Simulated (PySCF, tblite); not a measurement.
# C₄₂H₂₀: electronic excitations, NMR shifts, part 2 of 2

tblite 0.8.0 and PySCF 2.14.0. Atoms count from 0.

## (5) NMR shifts: GIAO KT3/pcSseg-1

Job settings and geometry (Å):

```
{"job": {"kind": "nmr", "basis": "pcSseg-1", "pop": false, "xc": "KT3"}, "charge": 0, "multiplicity": 1}
C      3.352687     0.024344    -2.888326
C      3.072353     1.342511    -2.888403
C      2.596427     1.973080    -1.684202
C      1.639398     2.963130    -1.681690
C     -0.473114     3.438363    -0.478503
C     -1.246831     3.347696    -1.670142
C     -2.410297     2.648226    -1.667540
C     -3.406468     0.696343    -0.472910
C     -3.549150    -0.060778    -1.669057
C     -3.266783    -1.388282    -1.668958
C     -1.785216    -2.998259    -0.473106
C     -1.124113    -3.399517    -1.667364
C      0.223358    -3.564873    -1.669674
C      2.199132    -2.594560    -0.483710
C      2.703496    -2.039012    -1.681627
C      3.174901    -0.745397    -1.684225
C      3.211228    -0.038150    -0.446980
C      2.917502     1.341852    -0.446871
C      2.614503     1.987171     0.767458
C      1.586410     2.969055     0.748016
C      0.952592     3.265680    -0.483729
C     -0.426604     3.523579     1.940927
C     -1.159851     3.282082     0.740174
C     -2.382206     2.544829     0.744459
C     -2.850894     2.012744    -0.473355
C     -3.467390     0.763576     1.944322
C     -3.469173    -0.007067     0.746434
C     -3.171811    -1.403948     0.746421
C     -2.828570    -2.021767    -0.472691
C     -1.862024    -3.029752     1.944306
C     -1.140252    -3.292811     0.744796
C      0.276352    -3.469392     0.740368
C      0.967173    -3.332269    -0.478306
C      2.213027    -2.706818     1.942213
C      2.657801    -2.066284     0.748053
C      3.196663    -0.750880     0.767298
C      3.356345     0.019294     1.956209
C      3.073437     1.348360     1.956451
C      0.919554     3.373284     1.942192
C     -2.934426     2.011014     1.943877
C     -2.856564    -2.107066     1.944438
C      1.044381    -3.391556     1.941116
H      3.615250    -0.493692    -3.799221
H      3.101237     1.922731    -3.799344
H      1.281852     3.347683    -2.624692
H     -0.857396     3.736155    -2.598372
H     -2.938437     2.478040    -2.592518
H     -3.773523     0.440580    -2.597432
H     -3.267846    -1.937592    -2.597268
H     -1.676289    -3.459476    -2.592133
H      0.737032    -3.761512    -2.597782
H      2.533283    -2.535635    -2.624573
H     -0.953681     3.712984     2.863367
H     -3.788415     0.314920     2.871821
H     -1.544442    -3.480552     2.872025
H      2.747330    -2.543217     2.865358
H      3.606440    -0.473964     2.883223
H      3.101212     1.900911     2.883406
H      1.474257     3.441104     2.865323
H     -2.827905     2.551913     2.871441
H     -3.332198    -1.828240     2.872188
H      0.639625    -3.778807     2.863563
```

With the program's defaults for keys left out, this is: GIAO KT3/pcSseg-1 NMR shielding, non-relativistic, gas phase.

What it wrote:

```text
start: PBE on a coarse grid of 53366 points
cycle   1  E = -1609.6234355235  dE =  8.121e+00  |g| = 9.987e-01  |ddm| = 1.112e+01
cycle   2  E = -1609.4793690634  dE =  1.441e-01  |g| = 1.263e+00  |ddm| = 4.020e+00
cycle   3  E = -1609.9027194158  dE = -4.234e-01  |g| = 1.834e-01  |ddm| = 2.665e+00
cycle   4  E = -1609.9065639718  dE = -3.845e-03  |g| = 1.245e-01  |ddm| = 4.630e-01
cycle   5  E = -1609.9104822605  dE = -3.918e-03  |g| = 3.854e-02  |ddm| = 1.896e-01
cycle   6  E = -1609.9108281943  dE = -3.459e-04  |g| = 1.671e-02  |ddm| = 7.302e-02
cycle   7  E = -1609.9108924738  dE = -6.428e-05  |g| = 7.298e-03  |ddm| = 2.862e-02
final grid: 494008 points
cycle   8  E = -1639.2161889535  dE = -9.577e-02  |g| = 3.659e-02  |ddm| = 2.456e+00
cycle   9  E = -1639.2151186295  dE =  1.070e-03  |g| = 6.948e-02  |ddm| = 1.746e-01
cycle  10  E = -1639.2163699671  dE = -1.251e-03  |g| = 2.435e-02  |ddm| = 1.217e-01
cycle  11  E = -1639.2165260069  dE = -1.560e-04  |g| = 1.027e-02  |ddm| = 4.477e-02
cycle  12  E = -1639.2165517032  dE = -2.570e-05  |g| = 3.720e-03  |ddm| = 1.962e-02
cycle  13  E = -1639.2165532113  dE = -1.508e-06  |g| = 1.160e-03  |ddm| = 6.722e-03
cycle  14  E = -1639.2165547242  dE = -1.513e-06  |g| = 7.257e-04  |ddm| = 2.601e-03
cycle  15  E = -1639.2165558277  dE = -1.103e-06  |g| = 2.028e-04  |ddm| = 1.218e-03
cycle  16  E = -1639.2165546796  dE =  1.148e-06  |g| = 6.765e-05  |ddm| = 4.386e-04
converged SCF energy = -1639.2165546796

GIAO shielding tensors (ppm)
atom      isotropic    diamagn.    paramagn.     s11        s22        s33       span
  0 C       63.910     256.790    -192.881    -26.154     65.588    152.295    178.449
  1 C       63.898     256.879    -192.981    -26.188     65.597    152.285    178.473
  2 C       62.643     268.232    -205.589    -14.674     27.546    175.058    189.733
  3 C       72.144     261.107    -188.963     -6.625     55.877    167.180    173.805
  4 C       66.497     270.458    -203.961     -3.078     28.072    174.496    177.574
  5 C       70.998     261.357    -190.359    -17.750     59.548    171.196    188.946
  6 C       70.387     261.165    -190.778    -19.397     59.837    170.722    190.119
  7 C       67.277     269.658    -202.381      0.022     23.256    178.554    178.532
  8 C       70.492     261.373    -190.881    -19.770     59.593    171.654    191.424
  9 C       70.475     261.369    -190.893    -19.795     59.560    171.662    191.457
 10 C       67.395     269.419    -202.024      0.129     23.969    178.086    177.956
 11 C       70.382     261.021    -190.639    -19.371     59.800    170.717    190.087
 12 C       71.021     261.670    -190.649    -17.732     59.564    171.230    188.962
 13 C       66.062     270.996    -204.934     -2.111     25.314    174.984    177.095
 14 C       72.190     261.024    -188.834     -6.544     55.929    167.186    173.730
 15 C       62.671     268.127    -205.456    -14.608     27.547    175.074    189.682
 16 C       69.703     265.151    -195.448      2.457     18.625    188.028    185.571
 17 C       69.667     265.739    -196.072      2.367     18.600    188.034    185.667
 18 C       68.491     267.622    -199.131     10.316     17.235    177.922    167.606
 19 C       65.918     270.513    -204.595     -2.279     22.502    177.531    179.810
 20 C       66.047     270.970    -204.922     -2.121     25.298    174.965    177.087
 21 C       70.313     260.814    -190.501    -21.316     63.139    169.116    190.432
 22 C       68.342     270.460    -202.118      4.677     24.343    176.006    171.330
 23 C       66.534     270.050    -203.516     -0.460     22.377    177.684    178.144
 24 C       67.410     269.379    -201.969      0.168     23.936    178.125    177.956
 25 C       70.581     259.958    -189.377    -19.045     59.539    171.248    190.292
 26 C       67.199     269.205    -202.007     -0.076     23.211    178.461    178.537
 27 C       67.164     269.388    -202.223     -0.116     23.172    178.437    178.552
 28 C       67.278     269.815    -202.536     -0.012     23.318    178.530    178.542
 29 C       70.235     260.707    -190.473    -20.069     59.460    171.313    191.381
 30 C       66.549     270.263    -203.713     -0.507     22.507    177.648    178.156
 31 C       68.351     270.317    -201.966      4.747     24.306    176.000    171.253
 32 C       66.485     270.349    -203.864     -3.126     28.053    174.528    177.654
 33 C       69.669     259.853    -190.183    -19.979     59.779    169.208    189.187
 34 C       65.963     270.560    -204.597     -2.230     22.580    177.538    179.768
 35 C       68.514     267.451    -198.937     10.349     17.254    177.938    167.589
 36 C       69.048     260.852    -191.803    -19.090     57.385    168.850    187.941
 37 C       69.036     260.790    -191.754    -19.124     57.403    168.830    187.954
 38 C       69.658     259.797    -190.139    -20.009     59.753    169.231    189.240
 39 C       70.252     260.625    -190.373    -20.062     59.455    171.362    191.423
 40 C       70.546     260.057    -189.511    -19.106     59.499    171.246    190.352
 41 C       70.310     260.721    -190.411    -21.299     63.104    169.126    190.424
 42 H       23.964      34.171     -10.207     21.899     23.265     26.728      4.830
 43 H       23.961      34.202     -10.241     21.896     23.267     26.720      4.824
 44 H       23.505      42.769     -19.264     18.917     22.282     29.316     10.399
 45 H       23.582      38.546     -14.964     20.262     23.036     27.449      7.187
 46 H       23.561      38.629     -15.068     20.493     22.625     27.563      7.070
 47 H       23.549      38.890     -15.340     20.238     22.650     27.760      7.522
 48 H       23.548      38.891     -15.342     20.235     22.648     27.762      7.527
 49 H       23.561      38.621     -15.060     20.498     22.634     27.552      7.054
 50 H       23.583      38.580     -14.998     20.263     23.035     27.449      7.186
 51 H       23.511      42.745     -19.234     18.918     22.294     29.321     10.403
 52 H       23.588      38.119     -14.531     20.794     22.699     27.272      6.478
 53 H       23.606      38.468     -14.862     20.597     22.555     27.666      7.068
 54 H       23.643      38.570     -14.927     20.669     22.532     27.727      7.058
 55 H       23.373      38.244     -14.872     20.152     22.703     27.264      7.112
 56 H       23.217      38.417     -15.200     19.609     22.332     27.710      8.101
 57 H       23.211      38.403     -15.192     19.609     22.325     27.700      8.091
 58 H       23.372      38.273     -14.901     20.155     22.694     27.268      7.113
 59 H       23.647      38.524     -14.877     20.680     22.532     27.729      7.050
 60 H       23.605      38.509     -14.904     20.596     22.549     27.669      7.074
 61 H       23.587      38.114     -14.527     20.790     22.702     27.270      6.480
```

Wall time 2.1 min (4 threads of Intel Xeon at 2.70GHz, shared host); peak memory 2.6 GiB.

The references, computed at this level on geometries of the same kind, shield at (ppm): 1H TMS 31.76, 13C TMS 184.7. Their shielding less the atom's gives the shift. The references are single molecules in the gas phase. Atoms listed in one row are averaged.

```
   atoms                         environment  σ (ppm)  δ (ppm)
 C2, C15                carbon bonded to 3 C     62.7    122.1
  C0, C1             carbon bonded to 2 C, H     63.9    120.8
C19, C34                carbon bonded to 3 C     65.9    118.8
C13, C20                carbon bonded to 3 C     66.1    118.7
 C4, C32                carbon bonded to 3 C     66.5    118.2
C23, C30                carbon bonded to 3 C     66.5    118.2
C26, C27                carbon bonded to 3 C     67.2    117.5
 C7, C28                carbon bonded to 3 C     67.3    117.4
C10, C24                carbon bonded to 3 C     67.4    117.3
C22, C31                carbon bonded to 3 C     68.3    116.4
C18, C35                carbon bonded to 3 C     68.5    116.2
C36, C37             carbon bonded to 2 C, H     69.0    115.7
C33, C38             carbon bonded to 2 C, H     69.7    115.1
C16, C17                carbon bonded to 3 C     69.7    115.0
C29, C39             carbon bonded to 2 C, H     70.2    114.5
C21, C41             carbon bonded to 2 C, H     70.3    114.4
 C6, C11             carbon bonded to 2 C, H     70.4    114.3
  C8, C9             carbon bonded to 2 C, H     70.5    114.2
C25, C40             carbon bonded to 2 C, H     70.6    114.2
 C5, C12             carbon bonded to 2 C, H     71.0    113.7
 C3, C14             carbon bonded to 2 C, H     72.2    112.6
H56, H57  hydrogen on a carbon bonded to 2 C    23.21     8.55
H55, H58  hydrogen on a carbon bonded to 2 C    23.37     8.39
H44, H51  hydrogen on a carbon bonded to 2 C    23.51     8.25
H47, H48  hydrogen on a carbon bonded to 2 C    23.55     8.21
H46, H49  hydrogen on a carbon bonded to 2 C    23.56     8.20
H45, H50  hydrogen on a carbon bonded to 2 C    23.58     8.18
H52, H61  hydrogen on a carbon bonded to 2 C    23.59     8.17
H53, H60  hydrogen on a carbon bonded to 2 C    23.61     8.15
H54, H59  hydrogen on a carbon bonded to 2 C    23.64     8.12
H42, H43  hydrogen on a carbon bonded to 2 C    23.96     7.80
```

Ring of atoms C0, C1, C2, C15, C16, C17: NICS(0) -0.2, NICS(1) -3.8, NICS(1)zz -8.7 ppm (means of both faces).

Ring of atoms C2, C3, C17, C18, C19, C20: NICS(0) -6.8, NICS(1) -8.7, NICS(1)zz -24.8 ppm (means of both faces; NICS(1) differs between them: -10.5 and -6.9).


Ring of atoms C4, C5, C6, C22, C23, C24: NICS(0) -5.5, NICS(1) -7.6, NICS(1)zz -21.7 ppm (means of both faces; NICS(1) differs between them: -8.6 and -6.6).

The two faces differ (NICS(1)zz -17.9 and -25.6 ppm).

## (6) Summary of results

What follows sums up all 2 parts.

| quantity | value |
| --- | --- |
| strongest single infrared mode (GFN2-xTB) | 3097 cm⁻¹, 156 km/mol |
| zero-point energy (GFN2-xTB) | 289.6 kcal/mol |
| lowest singlet (PBE0/def2-SVP) | 2.29 eV (542 nm), f = 0.000 |
| brightest single state of those computed | state 6, 3.32 eV, f = 0.083 |
| lowest triplet | 1.90 eV |
| surface potential, least and greatest | -0.67 V and 1.11 V |
| 13C shifts against TMS (KT3/pcSseg-1, means over atoms taken as alike) | 122.1, 120.8, 118.8, 118.7, 118.2, 118.2, 117.5, 117.4, 117.3, 116.4, 116.2, 115.7, 115.1, 115.0 ppm and more |
| 1H shifts against TMS (KT3/pcSseg-1, means over atoms taken as alike) | 8.55, 8.39, 8.25, 8.21, 8.20, 8.18, 8.17, 8.15, 8.12, 7.80 ppm |

No mode is imaginary among the 180: a minimum at this level. Unscaled tight-binding wavenumbers are off by several per cent, some by more. Its intensities can rank the bands wrongly. The lowest singlet, at 2.29 eV, is HOMO→LUMO 0.99 and is dark; of the 6 states computed, the strongest absorption comes from state 6 at 3.32 eV (the last computed, so partners may be missing). The lowest triplet lies 0.39 eV below the lowest singlet.
